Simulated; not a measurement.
# Mg2ZnO3: from a guess to a relaxed structure, part 4 of 4

Where does this trial cell of Mg2ZnO3 go when cell and atoms are let free?

DFT PBE, scalar-relativistic, plane waves, PAW.

### Step 8. Summary of results

This closing draws on all 4 parts. Changes of volume or cell count from the first structure of part 1.

| quantity | value |
| --- | --- |
| symmetry at the end (tolerance 0.02 Å) | space group Cmmm (No. 65) |
| conventional cell | a = 7.207 Å, b = 10.422 Å, c = 3.644 Å, α = 90.00°, β = 90.00°, γ = 90.00° |
| volume | 22.81 Å³/atom |
| energy over the elements (uncorrected; H, N, O, F and Cl as molecules) | -1.19 eV/atom |
| gap on the mesh | 0.33 eV |

The space group Cmmm (No. 65) is kept, and the volume per atom grows by 89.4 % from the first guess. It lies below the elements, which doesn't yet make it stable: competing phases were not computed in this session. No finished test with a distortion of lower symmetry is shown, so the end may be a saddle point. Where forces pass 15 eV/Å atoms stand far too close, the PAW spheres overlap strongly and those numbers are rough. Other magnetic orders were not searched.

Timing: 6 of the runs behind this (inputs of 6 atoms) needed 4 s to 3.7 min of wall time each (median 60 s), on one thread of Intel Xeon at 2.7 GHz. The hosts were shared with other jobs. The program was a development build.
